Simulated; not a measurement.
# ScSb2N3: what a guessed cell relaxes into, part 2 of 3

Where does this trial cell of ScSb2N3 go when cell and atoms are let free?

DFT PBE, scalar-relativistic, plane waves, PAW. The steps go on from the part before.

## Step 3: Rough relaxation on the coarse mesh

Input file input.yaml:

```yaml
crystal:
  lattice:
    - [4.12178368, 0.0, 0.0]
    - [-2.06089184, 3.56956938, 0.0]
    - [0.0, 0.0, 8.43373511]
  atoms:
    - { symbol: Sc, position: [0.0, 0.0, 0.0] }
    - { symbol: Sb, position: [0.0, 0.0, 0.34289258] }
    - { symbol: Sb, position: [0.0, 0.0, 0.65710742] }
    - { symbol: "N", position: [0.33333333, 0.66666667, 0.0] }
    - { symbol: "N", position: [0.66666667, 0.33333333, 0.0] }
    - { symbol: "N", position: [0.0, 0.0, 0.5] }
basis:
  ecutwfc: 420
kpoints:
  mp_grid: { grid: [6, 6, 2] }
hamiltonian:
  xc: pbe
scf:
  occupations: { method: gaussian, width: 0.1 }
  lower_state_search: "off"
output:
  forces: true
  stress: true
  eigenvalues: true
relax:
  adjacent_minimum: "off"
  f_tol: 0.04
  max_steps: 70
  cell: { stress_tol: 0.4 }
```

On the command line:

```
$ dft run input.yaml --threads 1 --pin off --max-ram 2560MiB --backend cpu --events-out ev --progress --plain --runs-dir out
```

The program printed:

```text
Warning: RAYON_NUM_THREADS=1 ignored (pool sized by the plan → 1); use --threads N
Engine: dft, aarch64-unknown-linux-gnu
Pseudopotentials: kind: paw
Pseudopotential: Sc, paw, valence charge 11, recommended cutoff 420 eV (normal), Sc.paw
Pseudopotential: Sb, paw, valence charge 15, recommended cutoff 420 eV (normal), Sb.paw
Pseudopotential: N, paw, valence charge 5, recommended cutoff 420 eV (normal), N.paw
Functional definition: PBE
  parameter kappa = 0.804
  parameter beta = 0.06672455060314922
  exchange = pbe_x(kappa = kappa, mu = beta*pi^2/3)
  correlation = pbe_c(beta = beta)
Crystal: 6 atoms, lattice volume = 124.085 Å³
Basis set: ecut = 420 eV, 2417 PW (Γ), exchange–correlation on 60×60×120 points (8 copies of the dense FFT grid, shifted against one another)
Bands: 34, of which v1, the nominal top of the filled ones, is band 28 counted from 1 (27 counted from 0)
Symmetry: 24 space group operations
Space group: P6/mmm (ITA 191), of the structure as read, at distance tolerance 5.0e-5 Å
k-points: 14 of 72
Non-local potential: Sc, projectors of the file, l = 0: 3, l = 1: 2, l = 2: 3, l = 3: 1
Non-local potential: Sb, projectors of the file, l = 0: 2, l = 1: 2, l = 2: 2, l = 3: 2
Non-local potential: N, projectors of the file, l = 0: 2, l = 1: 2, l = 2: 1
PAW form: soft (Blöchl's): semilocal exchange-correlation on the pseudo side does not see the compensation charge
PAW one-centre angular grid: Sc, 590 points (default); XC on 64 Gauss nodes
PAW one-centre angular grid: Sb, 590 points (default); XC on 64 Gauss nodes
PAW one-centre angular grid: N, 110 points (default); XC on 64 Gauss nodes
Initial density: superposition of atomic densities (neutral atoms: chi_scale 0, normalization atom), corrected by the library's trained network
Initial wavefunctions: pseudopotential atomic-orbital guess
Functional: x = pbe(κ = 0.804, μ = 0.2195149727645171), c = pbe(β = 0.06672455060314922)
SCF iter   1: F=—  HF=-16220.510052 eV  |F-HF|=—  |Δ(HF+E_count)|=         —  Δρ=1.68e-2  dr2=1.78e0  ethr=1.77e-3  ⟨swp⟩=6.5  Hψ=2250  notcnv=0
preconditioner: auto → LDOS  [metal: Δε(μ)=0.060 eV  Ē_g=7.255 eV  σ=0.100 eV  W_gap=0.32  n_scr=36 (ndim 8)  ℏωp=17.0 eV  f_vac=0.029  D(μ)=5.78/eV (n_scr^D=48)  β→1.0]
SCF iter   2: F=—  HF=-16220.394878 eV  |F-HF|=—  |Δ(HF+E_count)|=   1.15e-1  Δρ=5.81e-3  dr2=3.74e-2  ethr=1.77e-3  ⟨swp⟩=3.1  Hψ=917  notcnv=0  defer=11
SCF iter   3: F=—  HF=-16220.392119 eV  |F-HF|=—  |Δ(HF+E_count)|=   2.76e-3  Δρ=3.49e-3  dr2=1.43e-2  ethr=6.68e-5  ⟨swp⟩=2.1  Hψ=916  notcnv=0  defer=11
SCF iter   4: F=—  HF=-16220.385990 eV  |F-HF|=—  |Δ(HF+E_count)|=   6.13e-3  Δρ=5.41e-4  dr2=5.53e-4  ethr=2.55e-5  ⟨swp⟩=2.1  Hψ=826  notcnv=0  defer=11
SCF iter   5: F=—  HF=-16220.386064 eV  |F-HF|=—  |Δ(HF+E_count)|=   7.45e-5  Δρ=2.04e-4  dr2=7.46e-5  ethr=9.87e-7  ⟨swp⟩=3.0  Hψ=988  notcnv=0  defer=10
SCF iter   6: F=—  HF=-16220.385913 eV  |F-HF|=—  |Δ(HF+E_count)|=   1.51e-4  Δρ=5.91e-5  dr2=5.64e-6  ethr=1.33e-7  ⟨swp⟩=2.0  Hψ=834  notcnv=0  defer=10
SCF iter   7: F=—  HF=-16220.385916 eV  |F-HF|=—  |Δ(HF+E_count)|=   2.64e-6  Δρ=2.65e-5  dr2=2.60e-6  ethr=1.01e-8  ⟨swp⟩=2.0  Hψ=836  notcnv=0  defer=10
SCF iter   8: F=-16220.385916 eV  HF=-16220.385916 eV  |F-HF|=5.81e-8  |Δ(HF+E_count)|=   2.69e-7  Δρ=5.87e-6  dr2=8.74e-8  ethr=1.79e-10  ⟨swp⟩=7.1  Hψ=2402  notcnv=0
SCF 1 converged in 8 iterations: F = -16220.385916 eV  dr2 = 8.74e-8
relax step   1: F+E_penalty+E_count = -16220.38591583 eV  Δ(F+E_penalty+E_count) = +0.000e0 eV  max|allowed force component| = 8.067e1 eV/Å  Δτ_max = 0.0000 Å  P = +85.196 GPa  Ω = 124.085 Å³  (8 SCF iters, dr2 threshold 1.00e-7 eV, accepted)
Crystal: 6 atoms, lattice volume = 126.249 Å³
Basis set: ecut = 420 eV, 2441 PW (Γ), exchange–correlation on 60×60×120 points (8 copies of the dense FFT grid, shifted against one another)
Initial density: handed on by an earlier stage of this run
Initial wavefunctions: those handed on with the density
SCF iter   1: F=—  HF=-16244.169464 eV  |F-HF|=—  |Δ(HF+E_count)|=         —  Δρ=7.45e-2  dr2=7.12e0  ethr=3.10e-3  ⟨swp⟩=9.4  Hψ=2449  notcnv=0
preconditioner: auto → LDOS  [metal: Δε(μ)=0.036 eV  Ē_g=7.756 eV  σ=0.100 eV  W_gap=0.20  n_scr=36 (ndim 8)  ℏωp=17.5 eV  f_vac=0.063  D(μ)=3.80/eV (n_scr^D=36)  β→1.0]
SCF iter   2: F=—  HF=-16248.718288 eV  |F-HF|=—  |Δ(HF+E_count)|=    4.55e0  Δρ=1.32e-1  dr2=3.50e1  ethr=3.10e-3  ⟨swp⟩=4.1  Hψ=1493  notcnv=0  defer=13  recentre
SCF iter   3: F=—  HF=-16242.816821 eV  |F-HF|=—  |Δ(HF+E_count)|=    5.90e0  Δρ=9.37e-3  dr2=1.30e-1  ethr=3.10e-3  ⟨swp⟩=4.0  Hψ=1333  notcnv=0  defer=10
SCF iter   4: F=—  HF=-16242.801195 eV  |F-HF|=—  |Δ(HF+E_count)|=   1.56e-2  Δρ=4.69e-3  dr2=4.55e-2  ethr=2.32e-4  ⟨swp⟩=2.6  Hψ=864  notcnv=0  defer=9
SCF iter   5: F=—  HF=-16242.797546 eV  |F-HF|=—  |Δ(HF+E_count)|=   3.65e-3  Δρ=1.34e-3  dr2=3.70e-3  ethr=8.12e-5  ⟨swp⟩=1.1  Hψ=468  notcnv=0  defer=10
SCF iter   6: F=—  HF=-16242.798085 eV  |F-HF|=—  |Δ(HF+E_count)|=   5.39e-4  Δρ=5.29e-4  dr2=5.38e-4  ethr=6.60e-6  ⟨swp⟩=2.0  Hψ=838  notcnv=0  defer=10
SCF iter   7: F=—  HF=-16242.798103 eV  |F-HF|=—  |Δ(HF+E_count)|=   1.82e-5  Δρ=9.12e-5  dr2=1.64e-5  ethr=9.61e-7  ⟨swp⟩=2.0  Hψ=831  notcnv=0  defer=10
SCF iter   8: F=—  HF=-16242.798118 eV  |F-HF|=—  |Δ(HF+E_count)|=   1.48e-5  Δρ=3.78e-5  dr2=2.86e-6  ethr=2.93e-8  ⟨swp⟩=2.0  Hψ=656  notcnv=0  defer=10
SCF iter   9: F=-16242.798119 eV  HF=-16242.798119 eV  |F-HF|=4.00e-8  |Δ(HF+E_count)|=   1.00e-6  Δρ=9.11e-6  dr2=1.05e-7  ethr=1.07e-9  ⟨swp⟩=9.3  Hψ=2307  notcnv=0
SCF 2 converged in 9 iterations: F = -16242.798119 eV  dr2 = 1.05e-7
relax step   2: F+E_penalty+E_count = -16242.79811908 eV  Δ(F+E_penalty+E_count) = -2.241e1 eV  max|allowed force component| = 2.502e1 eV/Å  Δτ_max = 0.1950 Å  P = +29.002 GPa  Ω = 126.249 Å³  energy of the carried Pulay correction = -5.046e-3 eV  (9 SCF iters, dr2 threshold 6.00e-7 eV, accepted)
Crystal: 6 atoms, lattice volume = 127.512 Å³
Basis set: ecut = 420 eV, 2491 PW (Γ), exchange–correlation on 60×60×120 points (8 copies of the dense FFT grid, shifted against one another)
iter 1 solved again at ethr=1.36e-3 eV; its pass at ethr=3.10e-3 eV (dr2=7.60e-1 eV) is discarded
SCF iter   1: F=—  HF=-16247.967713 eV  |F-HF|=—  |Δ(HF+E_count)|=         —  Δρ=2.33e-2  dr2=7.65e-1  ethr=1.36e-3  ⟨swp⟩=1.0  Hψ=2952  notcnv=0
preconditioner: auto → LDOS  [metal: Δε(μ)=0.072 eV  Ē_g=7.773 eV  σ=0.100 eV  W_gap=0.38  n_scr=36 (ndim 8)  ℏωp=17.4 eV  f_vac=0.053  D(μ)=5.47/eV (n_scr^D=50)  β→1.0]
SCF iter   2: F=—  HF=-16247.777363 eV  |F-HF|=—  |Δ(HF+E_count)|=   1.90e-1  Δρ=7.96e-3  dr2=5.31e-2  ethr=1.36e-3  ⟨swp⟩=2.6  Hψ=830  notcnv=0  defer=1
SCF iter   3: F=—  HF=-16247.778232 eV  |F-HF|=—  |Δ(HF+E_count)|=   8.70e-4  Δρ=2.41e-3  dr2=7.20e-3  ethr=9.48e-5  ⟨swp⟩=2.1  Hψ=1025  notcnv=0  defer=13
SCF iter   4: F=—  HF=-16247.776461 eV  |F-HF|=—  |Δ(HF+E_count)|=   1.77e-3  Δρ=6.16e-4  dr2=6.48e-4  ethr=1.29e-5  ⟨swp⟩=2.0  Hψ=822  notcnv=0  defer=13
SCF iter   5: F=—  HF=-16247.776453 eV  |F-HF|=—  |Δ(HF+E_count)|=   8.14e-6  Δρ=1.46e-4  dr2=5.38e-5  ethr=1.16e-6  ⟨swp⟩=2.0  Hψ=822  notcnv=0  defer=13
SCF iter   6: F=—  HF=-16247.776255 eV  |F-HF|=—  |Δ(HF+E_count)|=   1.97e-4  Δρ=5.52e-5  dr2=5.39e-6  ethr=9.61e-8  ⟨swp⟩=2.0  Hψ=584  notcnv=0  defer=13
SCF iter   7: F=-16247.776255 eV  HF=-16247.776255 eV  |F-HF|=8.14e-8  |Δ(HF+E_count)|=   2.05e-8  Δρ=1.21e-5  dr2=1.29e-7  ethr=1.07e-9  ⟨swp⟩=9.2  Hψ=2332  notcnv=0
SCF 3 converged in 7 iterations: F = -16247.776255 eV  dr2 = 1.29e-7
relax step   3: F+E_penalty+E_count = -16247.77625527 eV  Δ(F+E_penalty+E_count) = -4.978e0 eV  max|allowed force component| = 1.167e1 eV/Å  Δτ_max = 0.0429 Å  P = +11.901 GPa  Ω = 127.512 Å³  energy of the carried Pulay correction = -7.953e-3 eV  (7 SCF iters, dr2 threshold 6.00e-7 eV, accepted)
[... from here on, the SCF cycles and remarks between the steps are left out ...]
relax step   4: F+E_penalty+E_count = -16250.46594518 eV  Δ(F+E_penalty+E_count) = -2.690e0 eV  max|allowed force component| = 3.741e0 eV/Å  Δτ_max = 0.0541 Å  P = +5.597 GPa  Ω = 119.206 Å³  energy of the carried Pulay correction = +1.171e-2 eV  (8 SCF iters, dr2 threshold 6.00e-7 eV, accepted)
relax step   5: F+E_penalty+E_count = -16251.20135751 eV  Δ(F+E_penalty+E_count) = -7.354e-1 eV  max|allowed force component| = 1.072e0 eV/Å  Δτ_max = 0.0086 Å  P = +3.398 GPa  Ω = 116.861 Å³  energy of the carried Pulay correction = +1.751e-2 eV  (8 SCF iters, dr2 threshold 6.00e-7 eV, accepted)
relax step   6: F+E_penalty+E_count = -16251.32907426 eV  Δ(F+E_penalty+E_count) = -1.277e-1 eV  max|allowed force component| = 3.808e-1 eV/Å  Δτ_max = 0.0399 Å  P = +0.515 GPa  Ω = 121.146 Å³  energy of the carried Pulay correction = +7.000e-3 eV  (10 SCF iters, dr2 threshold 6.00e-7 eV, accepted)
relax step   7: F+E_penalty+E_count = -16251.33504980 eV  Δ(F+E_penalty+E_count) = -5.976e-3 eV  max|allowed force component| = 5.347e-2 eV/Å  Δτ_max = 0.0033 Å  P = -0.098 GPa  Ω = 121.356 Å³  energy of the carried Pulay correction = +6.495e-3 eV  (7 SCF iters, dr2 threshold 6.00e-7 eV, accepted)
relax step   8: F+E_penalty+E_count = -16251.33529413 eV  Δ(F+E_penalty+E_count) = -2.443e-4 eV  max|allowed force component| = 6.700e-4 eV/Å  Δτ_max = 0.0011 Å  P = +0.010 GPa  Ω = 121.295 Å³  energy of the carried Pulay correction = +6.641e-3 eV  (5 SCF iters, dr2 threshold 1.79e-7 eV, accepted)
relax step   9: F+E_penalty+E_count = -16251.46965114 eV  Δ(F+E_penalty+E_count) = -1.344e-1 eV  max|allowed force component| = 1.258e-2 eV/Å  Δτ_max = 0.0000 Å  P = +0.984 GPa  Ω = 121.295 Å³  stress off target by 3.15e0 GPa  SCF on the basis re-selected at this cell (its energy is not comparable with the rows above)  (7 SCF iters)
relax step  10: F+E_penalty+E_count = -16251.50531064 eV  Δ(F+E_penalty+E_count) = -3.566e-2 eV  max|allowed force component| = 3.033e-2 eV/Å  Δτ_max = 0.0345 Å  P = +0.179 GPa  Ω = 124.636 Å³  energy of the carried Pulay correction = -4.822e-3 eV  (7 SCF iters, dr2 threshold 6.00e-7 eV, accepted)
relax step  11: F+E_penalty+E_count = -16251.52011944 eV  Δ(F+E_penalty+E_count) = -1.481e-2 eV  max|allowed force component| = 2.529e-2 eV/Å  Δτ_max = 0.0330 Å  P = +0.184 GPa  Ω = 126.831 Å³  energy of the carried Pulay correction = -7.880e-3 eV  (7 SCF iters, dr2 threshold 6.00e-7 eV, accepted)
relax step  12: F+E_penalty+E_count = -16251.52022474 eV  Δ(F+E_penalty+E_count) = -1.053e-4 eV  max|allowed force component| = 1.118e-2 eV/Å  Δτ_max = 0.0158 Å  P = -0.006 GPa  Ω = 128.298 Å³  energy of the carried Pulay correction = -9.909e-3 eV  (6 SCF iters, dr2 threshold 6.00e-7 eV, accepted)
Basis set: ecut = 420 eV, 2521 PW (Γ), exchange–correlation on 50×50×150 points (8 copies of the dense FFT grid, shifted against one another)
iter 1 solved again at ethr=5.13e-7 eV; its pass at ethr=3.10e-3 eV (dr2=2.87e-4 eV) is discarded
SCF iter   1: F=—  HF=-16251.537472 eV  |F-HF|=—  |Δ(HF+E_count)|=         —  Δρ=3.75e-4  dr2=4.46e-5  ethr=5.13e-7  ⟨swp⟩=2.9  Hψ=3056  notcnv=0
preconditioner: auto → Kerker (q_TF=auto, 2.376 Å⁻¹)  [metal: Δε(μ)=0.040 eV  Ē_g=7.590 eV  σ=0.100 eV  W_gap=0.22  n_scr=38 (ndim 8)  ℏωp=17.3 eV  f_vac=0.010  D(μ)=5.72/eV (n_scr^D=50)]
SCF iter   2: F=—  HF=-16251.537490 eV  |F-HF|=—  |Δ(HF+E_count)|=   1.79e-5  Δρ=1.84e-4  dr2=5.15e-6  ethr=7.96e-8  ⟨swp⟩=2.0  Hψ=647  notcnv=0
SCF iter   3: F=—  HF=-16251.537525 eV  |F-HF|=—  |Δ(HF+E_count)|=   3.51e-5  Δρ=4.62e-5  dr2=8.08e-7  ethr=9.20e-9  ⟨swp⟩=2.0  Hψ=669  notcnv=0
SCF iter   4: F=—  HF=-16251.537527 eV  |F-HF|=—  |Δ(HF+E_count)|=   2.46e-6  Δρ=4.71e-6  dr2=1.39e-7  ethr=1.44e-9  ⟨swp⟩=2.0  Hψ=649  notcnv=0
SCF iter   5: F=—  HF=-16251.537527 eV  |F-HF|=—  |Δ(HF+E_count)|=   8.19e-9  Δρ=1.94e-6  dr2=4.60e-8  ethr=2.48e-10  ⟨swp⟩=1.0  Hψ=476  notcnv=0
SCF iter   6: F=—  HF=-16251.537527 eV  |F-HF|=—  |Δ(HF+E_count)|=   2.57e-9  Δρ=8.15e-7  dr2=4.71e-9  ethr=8.21e-11  ⟨swp⟩=2.0  Hψ=592  notcnv=0
SCF iter   7: F=-16251.537527 eV  HF=-16251.537527 eV  |F-HF|=2.00e-10  |Δ(HF+E_count)|=  1.27e-11  Δρ=3.04e-7  dr2=5.19e-10  ethr=6.86e-12  ⟨swp⟩=4.1  Hψ=1482  notcnv=0
SCF 13 converged in 7 iterations: F = -16251.537527 eV  dr2 = 5.19e-10
relax step  13: F+E_penalty+E_count = -16251.53752706 eV  Δ(F+E_penalty+E_count) = -1.730e-2 eV  max|allowed force component| = 1.401e-2 eV/Å  Δτ_max = 0.0000 Å  P = +0.171 GPa  Ω = 128.298 Å³  stress off target by 3.48e-1 GPa  SCF on the basis re-selected at this cell (its energy is not comparable with the rows above)  (7 SCF iters)
basis re-selected at this cell: Δ(F+E_penalty+E_count) = -1.730e-2 eV, ΔP = +0.177 GPa vs the last step (what re-selecting the basis moved, of the pressure what is left beyond the Pulay correction that the steps carried, after the strain that the cell walked since its last selection, with what the two solves' SCF thresholds leave and, on support functions, any second-order correction that the steps lacked; it is no measure of the basis error at this ecutwfc). The dense FFT grid was sized anew with the basis: this SCF ran on 25×25×75 points, the steps before it on 25×25×72, so part of this shift can come from that change (see relax.cell in the input reference). This SCF's stress stands 3.48e-1 GPa from its target on what of the cell is left free (relax.cell.stress_tol is 4.00e-1 GPa) and its largest allowed force component is 1.40e-2 eV/Å (relax.f_tol is 4.00e-2 eV/Å): within both
SCF converged after 7 iterations
Free energy (F): -16251.537527 eV
Harris-Foulkes:  -16251.537527 eV  (|F-HF|=2.00e-10)
Internal energy: -16251.508944 eV  (E = F + TS)
E sigma→0 (E₀):  -16251.523236 eV
Entropy (-TS):   -0.028583 eV (-4.764 meV/atom)
Fermi energy:    6.775642 eV
--- Per-component energies (eV) ---
  E_band       = -632.747419
  E_kinetic    = 1054.339138
  E_local      = -5435.924701  (includes V_loc(G=0)·N_el)
  E_nonlocal   = 947.168272
  E_hartree    = 2253.230713
  E_xc         = -556.325523
  E_vxc        = -543.676813  (∫ρ·V_xc dr)
  E_paw        = -10486.630189  (= ΣΔE_a)
  E_vpaw       = -1161.115577  (= ΣTr[D̂ρ^β])
  E_aug_tail   = 0.000272  (compensation charges beyond the density's cutoff)
  E_ewald      = -4027.366927
  E_smearing   = -0.028583  (= −TS)
  E_closure    = 0.000000  (closes the sum)
  Σ components = -16251.537527   (vs F -16251.537527, Δ=0.00e0)
--- Forces (eV/Å), atoms counted from 1 ---
  atom   1  Sc     0.00000000     0.00000000     0.00000000
  atom   2  Sb     0.00000000     0.00000000     0.01400847
  atom   3  Sb    -0.00000000    -0.00000000    -0.01400847
  atom   4  N     -0.00000000     0.00000000    -0.00000000
  atom   5  N      0.00000000    -0.00000000     0.00000000
  atom   6  N      0.00000000     0.00000000     0.00000000
  max |Σ_I F_I| component: 2.22e-16 eV/Å
--- Stress (GPa, compression-positive) ---
        0.082772      -0.000000      -0.000000
       -0.000000       0.082772       0.000000
       -0.000000       0.000000       0.347755
  P = ⅓ Tr σ = 0.1711 GPa (1.711 kbar)
--- Band table (eV; the first three rows and the last of 14) ---
  k-point 0: bands = ["-41.7887", "-22.6856", "-22.6529", "-22.5899", "-22.5899", "-22.5897", "-22.5897", "-22.5356", "-22.5356", "-22.5292", "-22.5292", "-20.6939", "-20.3583", "-20.3583", "-8.8325", "-8.5769", "-4.1622", "-3.1687", "-1.5907", "1.4214", "1.4214", "1.7555", "3.8197", "4.8819", "4.8819", "6.8409", "7.7587", "8.2898", "8.2898", "9.5318", "9.5318", "10.2071", "10.2071", "10.3717"]
  k-point 1: bands = ["-41.7887", "-22.6858", "-22.6527", "-22.5900", "-22.5900", "-22.5897", "-22.5897", "-22.5355", "-22.5355", "-22.5293", "-22.5293", "-20.6940", "-20.3583", "-20.3583", "-8.8308", "-8.5790", "-4.1566", "-3.1687", "-1.6183", "1.4214", "1.4214", "1.9959", "3.3495", "4.8816", "4.8816", "7.7582", "8.2305", "8.2514", "8.2856", "8.2856", "9.7200", "9.7200", "9.9135", "9.9135"]
  k-point 2: bands = ["-41.7847", "-22.6826", "-22.6499", "-22.5900", "-22.5898", "-22.5839", "-22.5837", "-22.5379", "-22.5362", "-22.5315", "-22.5298", "-20.6895", "-20.4322", "-20.3728", "-8.4952", "-8.4427", "-3.9761", "-3.9099", "-1.3224", "1.7203", "1.9137", "2.6786", "3.8245", "4.2550", "4.7608", "7.2131", "7.3291", "7.3407", "7.6668", "7.9671", "9.0707", "9.0761", "10.0405", "10.3278"]
  k-point 13: bands = ["-41.7709", "-22.6723", "-22.6388", "-22.5766", "-22.5766", "-22.5764", "-22.5764", "-22.5422", "-22.5422", "-22.5356", "-22.5356", "-20.6738", "-20.5522", "-20.5522", "-8.1395", "-6.2301", "-6.2301", "-2.7521", "0.3781", "1.2961", "2.9205", "2.9205", "3.1984", "4.5527", "4.5527", "4.8216", "4.8216", "5.8501", "5.8501", "6.9877", "6.9877", "9.5606", "9.7392", "10.0283"]
--- Relaxed structure (11 steps of the walk, 11 accepted, 2 SCFs on fresh bases) ---
  F+E_penalty+E_count = -16251.53752706 eV   max|allowed force component| = 1.401e-2 eV/Å   (the final SCF, on the basis selected at the relaxed cell)
  cell:  # Å, volume = 128.2978 Å³
    - [3.69478653083004, -1.2690906665453127e-33, 0.0]
    - [-1.84739326541502, 3.1997789972593904, 0.0]
    - [0.0, 0.0, 10.852005085121462]
  atoms:
    - { symbol: Sc, position: [2.5347954495607406e-33, -4.713024738670177e-33, -1.0284431828549611e-19] }
    - { symbol: Sb, position: [4.242743144464265e-33, 4.3698150874295206e-33, 0.32363978004899957] }
    - { symbol: Sb, position: [6.1303992102120834e-33, 4.531677464133729e-33, 0.6763602199510002] }
    - { symbol: N, position: [0.3333333333333334, 0.6666666666666669, -1.0284431828549611e-19] }
    - { symbol: N, position: [0.6666666666666666, 0.3333333333333334, -1.0284431828549611e-19] }
    - { symbol: N, position: [4.437112787072646e-33, 2.284236321959529e-32, 0.5] }
```

Run time: 61 s. Hardware: 1 thread of Arm Neoverse V1, shared host; peak memory 0.41 GiB.

Step by step:

```
step  energy from step 1 (eV/cell)  largest force component (eV/Å)  pressure (GPa)  volume (Å³)
   1                        0.0000                         80.6661           85.20       124.09
   2                      -22.4122                         25.0203           29.00       126.25
   3                      -27.3903                         11.6667           11.90       127.51
   4                      -30.0800                          3.7414            5.60       119.21
   5                      -30.8154                          1.0717            3.40       116.86
   6                      -30.9432                          0.3808            0.52       121.15
   7                      -30.9491                          0.0535           -0.10       121.36
   8                      -30.9494                          0.0007            0.01       121.29
   9                      -31.0837                          0.0126            0.98       121.29
  10                      -31.1194                          0.0303            0.18       124.64
  11                      -31.1342                          0.0253            0.18       126.83
  12                      -31.1343                          0.0112           -0.01       128.30
  13                      -31.1516                          0.0140            0.17       128.30
```

Step 1 is the start. Steps 9, 13 each repeat the geometry before them on a plane-wave basis chosen anew, so the energy can jump there without any move.

|  | before | after | change |
| --- | --- | --- | --- |
| a (Å) | 4.122 | 3.695 | -10.4 % |
| b (Å) | 4.122 | 3.695 | -10.4 % |
| c (Å) | 8.434 | 10.852 | +28.7 % |
| volume (Å³/atom) | 20.68 | 21.38 | +3.4 % |
| shortest distance (Å) | 1.325 | 1.914 | +44.4 % |
| space group (0.01 Å) | P6/mmm | P6/mmm | same |

Forces and stress were held to the start's 24 operations: a distortion of lower symmetry was not tested.

## Step 4: Spin check on a coarse mesh

Input file input.yaml:

```yaml
crystal:
  lattice:
    - [3.6947865308, 0.0, 0.0]
    - [-1.8473932654, 3.1997789973, 0.0]
    - [0.0, 0.0, 10.8520050851]
  atoms:
    - { symbol: Sc, position: [0.0, 0.0, 0.0], spin: 1.0 }
    - { symbol: Sb, position: [0.0, 0.0, 0.32363978] }
    - { symbol: Sb, position: [0.0, 0.0, 0.67636022] }
    - { symbol: "N", position: [0.3333333333, 0.6666666667, 0.0] }
    - { symbol: "N", position: [0.6666666667, 0.3333333333, 0.0] }
    - { symbol: "N", position: [0.0, 0.0, 0.5] }
basis:
  ecutwfc: 420
kpoints:
  mp_grid: { grid: [6, 6, 2] }
hamiltonian:
  xc: pbe
scf:
  occupations: { method: gaussian, width: 0.1 }
  lower_state_search: "off"
output:
  forces: true
  stress: true
  eigenvalues: true
  populations: true
magnetization:
  spin_polarized: true
```

On the command line:

```
$ dft run input.yaml --threads 1 --pin off --max-ram 2560MiB --backend cpu --events-out ev --progress --plain --runs-dir out
```

The program printed, shortened:

```text
[...]
SCF converged after 21 iterations
Magnetization: 0.0000 μB (28.0000 up, 28.0000 down)
Absolute magnetization: 0.0000 μB (∫|ρ↑−ρ↓|, with the PAW one-centre terms)
Spin contamination: 0.0000 ħ² per cell (⟨S²⟩ above its minimum at these occupations)
[...]
        0.000000       0.082790       0.000000
        0.000000       0.000000       0.347809
  P = ⅓ Tr σ = 0.1711 GPa (1.711 kbar)
--- Band table (eV; the first three rows and the last of 28) ---
[...]
--- Löwdin populations: 6 sites ---
  site symbol       q [e]    m [muB]
     0     Sc     10.0842     0.0000
     1     Sb     14.4866     0.0000
     2     Sb     14.4866     0.0000
     3      N      5.4668     0.0000
     4      N      5.4668     0.0000
     5      N      5.8209    -0.0000
  spilling = 0.003358 (of n_electrons = 56.000000)
```

Run time: 18 s. Hardware: 1 thread of Arm Neoverse V1, shared host; peak memory 0.43 GiB.

Per atom:

```csv
atom,Löwdin electrons
Sc1,10.08
Sb2,14.49
Sb3,14.49
N4,5.47
N5,5.47
N6,5.82
```

The Löwdin counts miss 0.19 of the 56 electrons, which the atomic orbitals do not span, so they are no charges.

The same cell is solved with trial moments on Sc. The largest site moment that stays is 0.00 μB and the cell's total 0.00 μB. The workflow keeps spin only above 0.25 μB on a site, so the next run goes without spin.

(Continued in part 3 of 3.)
